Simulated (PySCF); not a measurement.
**wB97M-V/cc-pVTZ run of HBr (hydrogen bromide)**

Aim: the vertical singlet–triplet gap of HBr (hydrogen bromide) at wB97M-V/cc-pVTZ, from 2 runs. Input form: a Python script.

The results are computed with PySCF 2.14.0.

4 further runs of the same task are left out: 4 set aside as unsound or not needed. Runs told in other sessions of the task aren't counted.

## (1) The structure to begin with

The species is HBr (2 atoms), meant as a singlet with charge 0. SMILES: `Br`. The coordinates come from a GFN2-xTB relaxation.

Bond lengths: Br1–H2 1.401 Å.

## (2) The energy at wB97M-V/cc-pVTZ

The input, calc.py:

```python
from pyscf import gto, dft

mol = gto.Mole()
mol.atom = '''
Br      -0.594900       0.214950      -0.300840
H        0.594900      -0.214950       0.300840
'''
mol.max_memory = 1860
mol.charge = 0
mol.basis = 'cc-pvtz'
mol.verbose = 3
mol.build()

myscf = dft.RKS(mol)
myscf.xc = 'wb97m-v'
myscf.grids.level = 5
myscf.nlcgrids.level = 1
myscf.conv_tol = 1e-10
myscf.kernel()
if not myscf.converged:
    myscf = myscf.newton().run(myscf.mo_coeff, myscf.mo_occ)

e_tot = myscf.e_tot
print('E(%s) = %.9f' % ('WB97M-V', e_tot))
```

Run with:

```sh
$ OMP_NUM_THREADS=1 python calc.py
```

Output:

```text
converged SCF energy = -2574.65495779153
E(WB97M-V) = -2574.654957792
```

It took 7.5 s on 1 thread of AMD EPYC 9R45 (Zen 5), shared host; peak memory 0.3 GiB.

## (3) The triplet, same level

The input, job.py:

```python
from pyscf import gto, dft

mol = gto.M(
    atom='Br -0.594900 0.214950 -0.300840; H 0.594900 -0.214950 0.300840',
    spin=2,
    verbose=3,
    max_memory=1860,
    basis='cc-pvtz',
)

mf = dft.UKS(mol, xc='wb97m-v')
mf.grids.level = 5
mf.conv_tol = 1e-10
mf.nlcgrids.level = 1
mf.kernel()
if not mf.converged:
    mf = mf.newton().run(mf.mo_coeff, mf.mo_occ)

e_final = mf.e_tot
print(f'total energy: {e_final:.8f} hartree')
```

Run with:

```sh
$ OMP_NUM_THREADS=1 python job.py
```

Output:

```text
WARN: HOMO 0.0285533476418101 >= LUMO -0.38687002242184

WARN: HOMO -0.18218891491662 >= LUMO -0.221054171575899

WARN: HOMO -0.16768938548367 >= LUMO -0.182199439590649

WARN: HOMO -0.165357193995131 >= LUMO -0.170825036433165

WARN: HOMO -0.166316637019115 >= LUMO -0.171104019091272

WARN: HOMO -0.166257465565783 >= LUMO -0.170930176097685

WARN: HOMO -0.16629175305519 >= LUMO -0.170807432484331

WARN: HOMO -0.166290071205201 >= LUMO -0.17078651245903

WARN: HOMO -0.166286688747329 >= LUMO -0.170780218599781

WARN: HOMO -0.166286555989547 >= LUMO -0.170780208269097

WARN: HOMO -0.166286600090469 >= LUMO -0.170780151821701

converged SCF energy = -2574.41299800839  <S^2> = 2.0027778  2S+1 = 3.0018513
total energy: -2574.41299801 hartree
```

It took 9.3 s on 1 thread of AMD EPYC 9R45 (Zen 5), shared host; peak memory 0.32 GiB.

## (4) Results

At wB97M-V/cc-pVTZ:

| quantity | value |
| --- | --- |
| singlet: total energy | -2574.65496 Eh |
| singlet: dipole moment | 0.93 D |
| singlet: HOMO energy | -11.04 eV |
| singlet: LUMO energy | 1.79 eV |
| singlet: HOMO–LUMO gap | 12.83 eV |
| triplet: total energy | -2574.41300 Eh |
| triplet: dipole moment | 1.43 D |
| triplet: HOMO energy (highest over α and β) | -4.52 eV |
| triplet: ⟨S²⟩ | 2.003 |
| vertical energy of the triplet above the singlet | 6.584 eV |

In words: At this shape the triplet lies 6.58 eV (152 kcal/mol) above the singlet.
